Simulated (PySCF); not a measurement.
# C5H11AsSi: the cost of one run

Programs: PySCF 2.14.0, with density-fitted response routines of our own. Each step states its level of theory. These are calculated values for one molecule in the gas phase, unless marked as measured. Atoms are numbered from 0 throughout.

## Step 1: Starting geometry

18 atoms, charge 0, multiplicity 1; geometry from: GFN2-xTB.

Bonds of the start (Å): C0–C1 1.33, C1–C2 1.44, C2–C3 1.34, C3–C4 1.48, C4–As5 2.01, As5–Si6 2.33, C0–H7 1.08, C0–H8 1.08, C1–H9 1.08, C2–H10 1.08, C3–H11 1.09, C4–H12 1.09, C4–H13 1.09, As5–H14 1.51, Si6–H15 1.47, Si6–H16 1.47, Si6–H17 1.47.

## Step 2: Ultraviolet spectrum: CAM-B3LYP/def2-SVPD

The job: settings as JSON, then the geometry in Å.

```
{"job": {"kind": "uv", "xc": "CAM-B3LYP", "basis": "def2-SVPD", "nstates": 8, "ntriplets": 3}, "charge": 0, "multiplicity": 1}
C     -2.344789     1.647730     1.018044
C     -2.013611     0.640829     0.215120
C     -0.816776    -0.148796     0.368471
C     -0.475383    -1.145508    -0.453113
C      0.768774    -1.932196    -0.351982
As     2.121429    -1.392717    -1.738700
Si     2.148453     0.894594    -1.305828
H     -3.242470     2.223100     0.872419
H     -1.722253     1.932220     1.850427
H     -2.655964     0.376515    -0.615770
H     -0.176657     0.102325     1.205684
H     -1.124950    -1.393485    -1.286333
H      0.567934    -2.998597    -0.497614
H      1.244358    -1.802030     0.624378
H      1.112625    -1.249691    -2.850745
H      2.624734     1.117718     0.067115
H      0.867588     1.592300    -1.453453
H      3.108198     1.542006    -2.209295
```

Level: TDDFT CAM-B3LYP/def2-SVPD, vertical, gas phase, core orbitals frozen in the response.

Launch:

```console
$ OMP_NUM_THREADS=1 python probes_run.py task.json out
```

This one command runs all jobs of the session in turn.

**Question.** How long does this job take on 1 thread of Arm Neoverse N1, shared host, and how much memory does it need?

About 2.5 min, with a peak of 1.2 GiB.
